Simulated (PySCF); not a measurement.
**[HgSF]−: how tightly the ligands are held**

What does it cost to pull a ligand from [HgSF]−? It is a constructed species; whether it can be made isn't addressed.

Computed with PySCF 2.14.0. Level: PBE0, Hg def2-SVP with ECP60, S def2-SVP, F def2-SVP; scalar-relativistic core potentials, no spin–orbit coupling.

1 further run of the same task is left out (for a known fault of the program).

## 1. The starting structure

3 atoms, charge -1, spin multiplicity 1.

Bond lengths: Hg1–S2 2.239 Å, Hg1–F3 2.023 Å. Angles: S2–Hg1–F3 180.0°.

As a file:

```xyz
3

Hg   -0.0998    0.0000    0.3551
S     2.1382    0.0000    0.4351
F    -2.1220    0.0000    0.2828
```

Formal oxidation states: Hg +2. An earlier session relaxed this geometry at PBE0, Hg def2-SVP with ECP60, S def2-SVP, F def2-SVP (singlet, point group C∞v).

## 2. Rigid scan of S

Atom 2 moves along the line from atom 1; the distance is to the donor, the donors' midpoint or the ring centre. Each point starts from the density of the one before.

```csv
distance (Å),energy from the relaxed point (eV)
1.94,1.278
2.04,0.481
2.14,0.102
2.24,0.000
2.34,0.075
2.44,0.260
2.54,0.508
2.69,0.934
```

Run time: 4.8 s. Hardware: 2 threads of Arm Neoverse V2, shared host.

## 3. F taken off

The ligand (atom 3) keeps its formal charge and a closed shell where it can; ligand and rest are solved at the complex's geometry, in vacuum, with the settings of the relaxation.

| part | charge | state | energy (Eh) |
| --- | --- | --- | --- |
| complex | -1 | singlet | -651.142939 |
| ligand | -1 | singlet | -99.594968 |
| rest | 0 | singlet | -551.354407 |

Wall time 0.4 s (2 threads of Arm Neoverse V2, shared host).

## 4. Rigid scan of F

Atom 3 moves along the line from atom 1; the distance is to the donor, the donors' midpoint or the ring centre. Each point starts from the density of the one before.

```csv
distance (Å),energy from the relaxed point (eV)
1.72,1.342
1.82,0.491
1.92,0.103
2.02,0.000
2.12,0.070
2.22,0.238
2.42,0.703
2.72,1.427
3.12,2.199
3.62,2.854
```

Wall time 5.1 s (2 threads of Arm Neoverse V2, shared host).

## 5. Results

```
                  quantity       value
stiffness of the S contact  17.7 eV/Å²
              taking off F     5.27 eV
stiffness of the F contact  17.2 eV/Å²
```

What this shows: Near 2.24 Å the S contact has a stiffness of about 17.7 eV/Å², and the energy stands 0.93 eV higher at 2.69 Å. Taking off F as a fragment of charge -1 costs 5.27 eV. Near 2.02 Å the F contact has a stiffness of about 17.2 eV/Å², and the energy stands 2.85 eV higher at 3.62 Å. The free anion is solved without diffuse functions, no counterpoise correction is made, and the parts aren't relaxed; each of these makes the binding look larger. These are double-zeta-type bases without diffuse functions. Spin–orbit coupling is left out.
